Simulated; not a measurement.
# CoRhC4N4: from a guess to a relaxed structure, part 3 of 3

Aim: relax a trial structure of CoRhC4N4 and see where it ends.

DFT PBE, scalar-relativistic, plane waves, PAW.

**5. Final relaxation**

The end of the coarse run is made exact in the group found at a tolerance of 0.06 Å and reduced to its primitive cell.

Contents of input.yaml:

```yaml
crystal:
  lattice:
    - [7.047816847, 0.0, 0.0]
    - [0.0, 7.047816847, 0.0]
    - [0.0, 0.0, 3.1472039787]
  atoms:
    - { symbol: Co, position: [0.5, 0.5, 0.0], spin: 1.14 }
    - { symbol: Rh, position: [0.0, 0.0, 0.0], spin: 0.3 }
    - { symbol: C, position: [0.1986182196, 0.8013817804, 0.0] }
    - { symbol: C, position: [0.8013817804, 0.1986182196, 0.0] }
    - { symbol: C, position: [0.1986182196, 0.1986182196, 0.0] }
    - { symbol: C, position: [0.8013817804, 0.8013817804, 0.0] }
    - { symbol: "N", position: [0.315992313, 0.684007687, 0.0] }
    - { symbol: "N", position: [0.684007687, 0.315992313, 0.0] }
    - { symbol: "N", position: [0.315992313, 0.315992313, 0.0] }
    - { symbol: "N", position: [0.684007687, 0.684007687, 0.0] }
basis:
  ecutwfc: 420
kpoints:
  mp_grid: { grid: [6, 6, 12] }
hamiltonian:
  xc: pbe
scf:
  occupations: { method: gaussian, width: 0.1 }
output:
  forces: true
  stress: true
  eigenvalues: true
  populations: true
magnetization:
  spin_polarized: true
relax:
  adjacent_minimum: "off"
  f_tol: 0.01
  max_steps: 80
  cell: { stress_tol: 0.05 }
```

On the command line:

```
$ dft run input.yaml --threads 1 --pin off --max-ram 2560MiB --backend cpu --events-out ev --progress --plain --runs-dir out
```

What it wrote:

```text
Warning: RAYON_NUM_THREADS=1 ignored (pool sized by the plan → 1); use --threads N
Engine: dft, x86_64-unknown-linux-gnu
Pseudopotentials: kind: paw
Pseudopotential: Co, paw, valence charge 17, recommended cutoff 420 eV (normal), Co.paw
Pseudopotential: Rh, paw, valence charge 17, recommended cutoff 420 eV (normal), Rh.paw
Pseudopotential: C, paw, valence charge 4, recommended cutoff 420 eV (normal), C.paw
Pseudopotential: N, paw, valence charge 5, recommended cutoff 420 eV (normal), N.paw
Functional definition: PBE
  parameter kappa = 0.804
  parameter beta = 0.06672455060314922
  exchange = pbe_x(kappa = kappa, mu = beta*pi^2/3)
  correlation = pbe_c(beta = beta)
Crystal: 10 atoms, lattice volume = 156.327 Å³
Basis set: ecut = 420 eV, 3071 PW (Γ), exchange–correlation on 96×96×48 points (8 copies of the dense FFT grid, shifted against one another)
Bands: 46, of which v1, the nominal top of the filled ones, is band 35 counted from 1 (34 counted from 0)
Symmetry: 16 space group operations
Space group: P4/mmm (ITA 123), of the structure as read, at distance tolerance 5.4e-5 Å
Magnetic group: BNS 123.339 (UNI 999), of the structure as read, at distance tolerance 5.4e-5 Å
k-points: 70 of 432
Non-local potential: Co, projectors of the file, l = 0: 3, l = 1: 2, l = 2: 3, l = 3: 1
Non-local potential: Rh, projectors of the file, l = 0: 3, l = 1: 2, l = 2: 2, l = 3: 1
Non-local potential: C, projectors of the file, l = 0: 2, l = 1: 2, l = 2: 1
Non-local potential: N, projectors of the file, l = 0: 2, l = 1: 2, l = 2: 1
PAW form: soft (Blöchl's): semilocal exchange-correlation on the pseudo side does not see the compensation charge
PAW one-centre angular grid: Co, 590 points (default); XC on 64 Gauss nodes
PAW one-centre angular grid: Rh, 590 points (default); XC on 64 Gauss nodes
PAW one-centre angular grid: C, 110 points (default); XC on 64 Gauss nodes
PAW one-centre angular grid: N, 110 points (default); XC on 64 Gauss nodes
Initial density: superposition of atomic densities (chi_scale 0.1, normalization cell, long waves kept (reshape's long-wave potential 0.43 eV rms))
Starting moments: Σ|m| = 1.44 μB on 2 of 10 sites
Initial wavefunctions: pseudopotential atomic-orbital guess
Functional: x = pbe(κ = 0.804, μ = 0.2195149727645171), c = pbe(β = 0.06672455060314922)
SCF iter   1: F=—  HF=-14069.164548 eV  |F-HF|=—  |Δ(HF+E_count)|=         —  Δρ=1.05e-1 (↑7.85e-2 ↓1.05e-1)  dr2=6.65e1  dr2_m=5.77e-1  M=0.738 μB ∫|m|=1.017 μB  β_m=0.30  ethr=3.10e-3  ⟨swp⟩=5.8  Hψ=27526  notcnv=0  defer=41
Mixer restart at iter 1: flushing history
preconditioner: auto → none  [metal: Δε(μ)=0.017 eV  Ē_g=10.916 eV  σ=0.100 eV  W_gap=0.09  n_scr=38 (ndim 8)  ℏωp=21.8 eV  f_vac=0.157  D(μ)=5.04/eV (n_scr^D=38)  sad-step TF]
SCF iter   2: F=—  HF=-14067.984032 eV  |F-HF|=—  |Δ(HF+E_count)|=    1.18e0  Δρ=4.31e-2 (↑4.24e-2 ↓4.31e-2)  dr2=1.61e1  dr2_m=1.15e-1  M=1.124 μB ∫|m|=1.271 μB  β_m=0.39  ethr=3.10e-3  ⟨swp⟩=3.0  Hψ=14541  notcnv=0  defer=488
SCF iter   3: F=—  HF=-14065.319601 eV  |F-HF|=—  |Δ(HF+E_count)|=    2.66e0  Δρ=2.59e-2 (↑2.42e-2 ↓2.59e-2)  dr2=3.90e0  dr2_m=1.20e-1  M=1.455 μB ∫|m|=1.526 μB  β_m=0.40  ethr=3.10e-3  ⟨swp⟩=3.2  Hψ=13260  notcnv=0  defer=666
SCF iter   4: F=—  HF=-14065.404020 eV  |F-HF|=—  |Δ(HF+E_count)|=   8.44e-2  Δρ=1.97e-2 (↑1.59e-2 ↓1.97e-2)  dr2=1.99e0  dr2_m=4.37e-2  M=1.381 μB ∫|m|=1.484 μB  β_m=0.35  ethr=3.10e-3  ⟨swp⟩=3.0  Hψ=12972  notcnv=0  defer=531
SCF iter   5: F=—  HF=-14065.171009 eV  |F-HF|=—  |Δ(HF+E_count)|=   2.33e-1  Δρ=1.71e-2 (↑9.08e-3 ↓1.71e-2)  dr2=5.24e-1  dr2_m=5.14e-2  M=1.479 μB ∫|m|=1.572 μB  β_m=0.56  ethr=2.84e-3  ⟨swp⟩=2.0  Hψ=8343  notcnv=0  defer=561
SCF iter   6: F=—  HF=-14065.216167 eV  |F-HF|=—  |Δ(HF+E_count)|=   4.52e-2  Δρ=8.03e-3 (↑8.03e-3 ↓6.78e-3)  dr2=5.86e-1  dr2_m=7.22e-3  M=1.483 μB ∫|m|=1.594 μB  β_m=0.43  ethr=7.48e-4  ⟨swp⟩=3.0  Hψ=12922  notcnv=0  defer=589
SCF iter   7: F=—  HF=-14065.135198 eV  |F-HF|=—  |Δ(HF+E_count)|=         —  Δρ=2.76e-3 (↑2.76e-3 ↓1.35e-3)  dr2=2.86e-2  dr2_m=1.22e-3  M=1.493 μB ∫|m|=1.622 μB  β_m=0.43  ethr=7.48e-4  ⟨swp⟩=2.4  Hψ=10155  notcnv=0  defer=588
Mixer restart at iter 7: flushing history
SCF iter   8: F=—  HF=-14065.149294 eV  |F-HF|=—  |Δ(HF+E_count)|=   1.41e-2  Δρ=5.59e-3 (↑1.67e-3 ↓5.59e-3)  dr2=1.09e-1  dr2_m=7.75e-3  M=1.500 μB ∫|m|=1.637 μB  β_m=0.43  ethr=4.08e-5  ⟨swp⟩=2.0  Hψ=12037  notcnv=0  defer=587
SCF iter   9: F=—  HF=-14065.137743 eV  |F-HF|=—  |Δ(HF+E_count)|=   1.16e-2  Δρ=8.78e-4 (↑8.78e-4 ↓6.78e-4)  dr2=1.65e-3  dr2_m=6.15e-4  M=1.496 μB ∫|m|=1.630 μB  β_m=0.48  ethr=4.08e-5  ⟨swp⟩=2.2  Hψ=10561  notcnv=0  defer=568
SCF iter  10: F=—  HF=-14065.138829 eV  |F-HF|=—  |Δ(HF+E_count)|=   1.09e-3  Δρ=9.88e-4 (↑9.88e-4 ↓5.41e-4)  dr2=3.02e-3  dr2_m=2.51e-4  M=1.497 μB ∫|m|=1.632 μB  β_m=0.48  ethr=2.36e-6  ⟨swp⟩=2.1  Hψ=10906  notcnv=0  defer=570
SCF iter  11: F=—  HF=-14065.138675 eV  |F-HF|=—  |Δ(HF+E_count)|=   1.54e-4  Δρ=1.90e-4 (↑1.72e-4 ↓1.90e-4)  dr2=2.82e-4  dr2_m=5.14e-6  M=1.497 μB ∫|m|=1.633 μB  β_m=0.40  ethr=2.36e-6  ⟨swp⟩=2.0  Hψ=9675  notcnv=0  defer=568
SCF iter  12: F=—  HF=-14065.138619 eV  |F-HF|=—  |Δ(HF+E_count)|=   5.57e-5  Δρ=1.09e-4 (↑6.61e-5 ↓1.09e-4)  dr2=3.55e-5  dr2_m=2.20e-6  M=1.497 μB ∫|m|=1.633 μB  β_m=0.40  ethr=4.04e-7  ⟨swp⟩=2.3  Hψ=9946  notcnv=0  defer=568
SCF iter  13: F=—  HF=-14065.138591 eV  |F-HF|=—  |Δ(HF+E_count)|=   2.85e-5  Δρ=3.24e-5 (↑3.24e-5 ↓3.12e-5)  dr2=4.22e-6  dr2_m=3.36e-7  M=1.497 μB ∫|m|=1.633 μB  β_m=0.47  ethr=5.08e-8  ⟨swp⟩=2.0  Hψ=8364  notcnv=0  defer=568
SCF iter  14: F=—  HF=-14065.138590 eV  |F-HF|=—  |Δ(HF+E_count)|=   1.81e-7  Δρ=1.33e-5 (↑7.44e-6 ↓1.33e-5)  dr2=2.67e-7  dr2_m=6.95e-8  M=1.497 μB ∫|m|=1.633 μB  β_m=0.71  ethr=6.03e-9  ⟨swp⟩=2.0  Hψ=9543  notcnv=0  defer=568
SCF iter  15: F=—  HF=-14065.138590 eV  |F-HF|=—  |Δ(HF+E_count)|=   4.61e-8  Δρ=2.89e-6 (↑1.80e-6 ↓2.89e-6)  dr2=6.28e-9  dr2_m=4.85e-9  M=1.497 μB ∫|m|=1.633 μB  β_m=0.75  ethr=3.81e-10  ⟨swp⟩=2.0  Hψ=9348  notcnv=0  defer=568
SCF iter  16: F=-14065.138590 eV  HF=-14065.138590 eV  |F-HF|=6.64e-8  |Δ(HF+E_count)|=   8.90e-9  Δρ=5.03e-6 (↑1.39e-6 ↓5.03e-6)  dr2=7.31e-8  dr2_m=5.18e-9  M=1.497 μB ∫|m|=1.634 μB  ethr=8.97e-12  ⟨swp⟩=8.4  Hψ=27840  notcnv=0
SCF 1 converged in 16 iterations: F = -14065.138590 eV  dr2 = 7.31e-8
relax step   1: F+E_penalty+E_count = -14065.13859035 eV  Δ(F+E_penalty+E_count) = +0.000e0 eV  max|allowed force component| = 1.573e-2 eV/Å  Δτ_max = 0.0000 Å  P = -0.159 GPa  Ω = 156.327 Å³  (16 SCF iters, dr2 threshold 1.00e-7 eV, accepted)
[... 23 lines left out ...]
relax step   2: F+E_penalty+E_count = -14065.14333283 eV  Δ(F+E_penalty+E_count) = -4.742e-3 eV  max|allowed force component| = 4.877e-3 eV/Å  Δτ_max = 0.0001 Å  P = +0.019 GPa  Ω = 154.865 Å³  energy of the carried Pulay correction = +3.756e-3 eV  (12 SCF iters, dr2 threshold 2.39e-7 eV, accepted)
[... 13 lines left out ...]
relax step   3: F+E_penalty+E_count = -14065.14255058 eV  Δ(F+E_penalty+E_count) = +7.822e-4 eV  max|allowed force component| = 1.460e-3 eV/Å  Δτ_max = 0.0001 Å  P = -0.006 GPa  Ω = 155.209 Å³  energy of the carried Pulay correction = +2.869e-3 eV  (9 SCF iters, dr2 threshold 2.47e-8 eV, accepted)
[... 14 lines left out ...]
relax step   4: F+E_penalty+E_count = -14065.13972365 eV  Δ(F+E_penalty+E_count) = +2.827e-3 eV  max|allowed force component| = 1.628e-3 eV/Å  Δτ_max = 0.0000 Å  P = -0.032 GPa  Ω = 155.209 Å³  stress off target by 4.01e-2 GPa  SCF on the basis re-selected at this cell (its energy is not comparable with the rows above)  (10 SCF iters)
basis re-selected at this cell: Δ(F+E_penalty+E_count) = +2.827e-3 eV, ΔP = -0.026 GPa vs the last step (what re-selecting the basis moved, of the pressure what is left beyond the Pulay correction that the steps carried, after the strain that the cell walked since its last selection, with what the two solves' SCF thresholds leave and, on support functions, any second-order correction that the steps lacked; it is no measure of the basis error at this ecutwfc). This SCF's stress stands 4.01e-2 GPa from its target on what of the cell is left free (relax.cell.stress_tol is 5.00e-2 GPa) and its largest allowed force component is 1.63e-3 eV/Å (relax.f_tol is 1.00e-2 eV/Å): within both
SCF converged after 10 iterations
Magnetization: 1.4961 μB (35.7480 up, 34.2520 down)
Absolute magnetization: 1.6341 μB (∫|ρ↑−ρ↓|, with the PAW one-centre terms)
Spin contamination: 0.0146 ħ² per cell (⟨S²⟩ above its minimum at these occupations)
Per-site moments (μB) at R_I (Å): [(1.028392086800833, 0.7564463100616032), (0.1771086405816458, 0.8166088193064616), (0.0027949066816965102, 0.48247431854310696), (0.002794906681696521, 0.48247431854310696), (0.0027949066816965185, 0.4824743185431071), (0.0027949066816965185, 0.48247431854310696), (0.00691220824252277, 0.48247431854310696), (0.006912208242522875, 0.48247431854310696), (0.006912208242522797, 0.4824743185431071), (0.006912208242522743, 0.48247431854310696)]
Free energy (F): -14065.139724 eV
Harris-Foulkes:  -14065.139724 eV  (|F-HF|=5.46e-11)
Internal energy: -14065.120846 eV  (E = F + TS)
E sigma→0 (E₀):  -14065.130285 eV
Entropy (-TS):   -0.018877 eV (-1.888 meV/atom)
Fermi energy:    2.905470 eV
--- Per-component energies (eV) ---
  E_band       = -1074.723709
  E_kinetic    = 1880.278479
  E_local      = -10676.555717  (includes V_loc(G=0)·N_el)
  E_nonlocal   = 1102.606996
  E_hartree    = 4239.400324
  E_xc         = -798.753203
  E_vxc        = -1006.729335  (∫ρ·V_xc dr)
  E_paw        = -6003.158059  (= ΣΔE_a)
  E_vpaw       = -853.125619  (= ΣTr[D̂ρ^β])
  E_aug_tail   = 0.001374  (compensation charges beyond the density's cutoff)
  E_ewald      = -3808.941041
  E_smearing   = -0.018877  (= −TS)
  E_closure    = -0.000000  (closes the sum)
  Σ components = -14065.139724   (vs F -14065.139724, Δ=0.00e0)
--- Forces (eV/Å), atoms counted from 1 ---
  atom   1  Co     0.00000000    -0.00000000     0.00000000
  atom   2  Rh     0.00000000     0.00000000     0.00000000
  atom   3  C      0.00008761    -0.00008761     0.00000000
  atom   4  C     -0.00008761     0.00008761     0.00000000
  atom   5  C      0.00008761     0.00008761     0.00000000
  atom   6  C     -0.00008761    -0.00008761     0.00000000
  atom   7  N      0.00162785    -0.00162785     0.00000000
  atom   8  N     -0.00162785     0.00162785     0.00000000
  atom   9  N      0.00162785     0.00162785     0.00000000
  atom  10  N     -0.00162785    -0.00162785     0.00000000
  max |Σ_I F_I| component: 6.94e-18 eV/Å
--- Stress (GPa, compression-positive) ---
       -0.028304       0.000000       0.000000
        0.000000      -0.028304       0.000000
        0.000000       0.000000      -0.040091
  P = ⅓ Tr σ = -0.0322 GPa (-0.322 kbar)
--- Band table (eV; the first three rows and the last of 140) ---
  k-point 0 ↑: bands = ["-92.9673", "-75.2984", "-56.2996", "-56.2996", "-56.0422", "-43.2941", "-43.2941", "-42.9372", "-14.5892", "-14.2989", "-14.2989", "-14.1796", "-6.1484", "-4.7333", "-3.9256", "-3.9256", "-3.5909", "-3.1145", "-2.2778", "-0.6462", "-0.6462", "-0.2648", "-0.2648", "-0.0286", "-0.0286", "0.2387", "0.3149", "0.5844", "0.6947", "0.6963", "0.8067", "1.3342", "1.3342", "2.3478", "2.6300", "2.6300", "4.6618", "7.8231", "7.9753", "8.0002", "8.0002", "8.0797", "9.3882", "9.6449", "10.0399", "10.0399"]
[... 3 lines left out ...]
--- Relaxed structure (3 steps of the walk, 3 accepted, 1 SCFs on fresh bases) ---
  F+E_penalty+E_count = -14065.13972365 eV   max|allowed force component| = 1.628e-3 eV/Å   (the final SCF, on the basis selected at the relaxed cell)
  cell:  # Å, volume = 155.2093 Å³
    - [7.047169995377599, 0.0, 0.0]
    - [-3.93704535210195e-36, 7.047169995377599, 0.0]
    - [0.0, 0.0, 3.125274646311246]
  atoms:
    - { symbol: Co, position: [0.5, 0.5, 0.0] }
    - { symbol: Rh, position: [-4.807349371542485e-22, -9.614698743084816e-23, 0.0] }
    - { symbol: C, position: [0.19863710056216882, 0.8013628994378312, 0.0] }
    - { symbol: C, position: [0.8013628994378312, 0.19863710056216882, 0.0] }
    - { symbol: C, position: [0.19863710056216882, 0.19863710056216882, 0.0] }
    - { symbol: C, position: [0.8013628994378312, 0.8013628994378312, 0.0] }
    - { symbol: N, position: [0.3159972091788071, 0.684002790821193, 0.0] }
    - { symbol: N, position: [0.684002790821193, 0.3159972091788071, 0.0] }
    - { symbol: N, position: [0.3159972091788071, 0.3159972091788071, 0.0] }
    - { symbol: N, position: [0.684002790821193, 0.684002790821193, 0.0] }
--- Löwdin populations: 10 sites ---
  site symbol       q [e]    m [muB]
     0     Co     16.0986     1.1382
     1     Rh     16.4277     0.2475
     2      C      4.0223     0.0082
     3      C      4.0223     0.0082
     4      C      4.0223     0.0082
     5      C      4.0223     0.0082
     6      N      5.2276     0.0198
     7      N      5.2276     0.0198
     8      N      5.2276     0.0198
     9      N      5.2276     0.0198
  spilling = 0.006771 (of n_electrons = 70.000000)
```

Wall time 3.1 min (1 thread of Intel Xeon 6975P-C (Granite Rapids), shared host); peak memory 0.97 GiB.

Relaxation path:

| step | energy from step 1 (eV/cell) | largest force component (eV/Å) | pressure (GPa) | volume (Å³) |
| --- | --- | --- | --- | --- |
| 1 | 0.0000 | 0.0157 | -0.16 | 156.33 |
| 2 | -0.0047 | 0.0049 | 0.02 | 154.87 |
| 3 | -0.0040 | 0.0015 | -0.01 | 155.21 |
| 4 | -0.0011 | 0.0016 | -0.03 | 155.21 |

Step 1 is the start. Step 4 repeats the geometry before it on a plane-wave basis chosen anew for that cell, so its energy need not be comparable with the rows above.

|  | before | after | change |
| --- | --- | --- | --- |
| a (Å) | 7.048 | 7.047 | 0.0 % |
| b (Å) | 7.048 | 7.047 | 0.0 % |
| c (Å) | 3.147 | 3.125 | -0.7 % |
| volume (Å³/atom) | 15.63 | 15.52 | -0.7 % |
| shortest distance (Å) | 1.170 | 1.170 | 0.0 % |
| space group (0.01 Å) | P4/mmm | P4/mmm | same |

The run keeps the 16 symmetry operations of the start, so it could not have lowered the symmetry.

Per atom:

| atom | moment in the atom's sphere (μB) | Löwdin electrons |
| --- | --- | --- |
| Co1 | 1.03 | 16.10 |
| Rh2 | 0.18 | 16.43 |
| C3 | 0.00 | 4.02 |
| C4 | 0.00 | 4.02 |
| C5 | 0.00 | 4.02 |
| C6 | 0.00 | 4.02 |
| N7 | 0.01 | 5.23 |
| N8 | 0.01 | 5.23 |
| N9 | 0.01 | 5.23 |
| N10 | 0.01 | 5.23 |

The Löwdin counts miss 0.47 of the 70 electrons, which the atomic orbitals do not span, so they are no charges.

**6. Results**

What follows sums up all 3 parts. Changes of volume or cell count from the first structure of part 1.

| quantity | value |
| --- | --- |
| symmetry at the end (tolerance 0.05 Å) | space group P4/mmm (No. 123) |
| conventional cell | a = 7.047 Å, b = 7.047 Å, c = 3.125 Å, α = 90.00°, β = 90.00°, γ = 90.00° |
| volume | 15.52 Å³/atom |
| energy over the elements (uncorrected; H, N, O, F and Cl as molecules) | +0.37 eV/atom |
| gap on the mesh | none (metal) |
| total moment | 1.50 μB/cell |

In words: The space group P4/mmm (No. 123) is kept, and the volume per atom shrinks by 24.4 % from the first guess. With a positive formation energy it can't be a ground state. No finished test with a distortion of lower symmetry is shown, so the end may be a saddle point. Other magnetic orders were not searched.
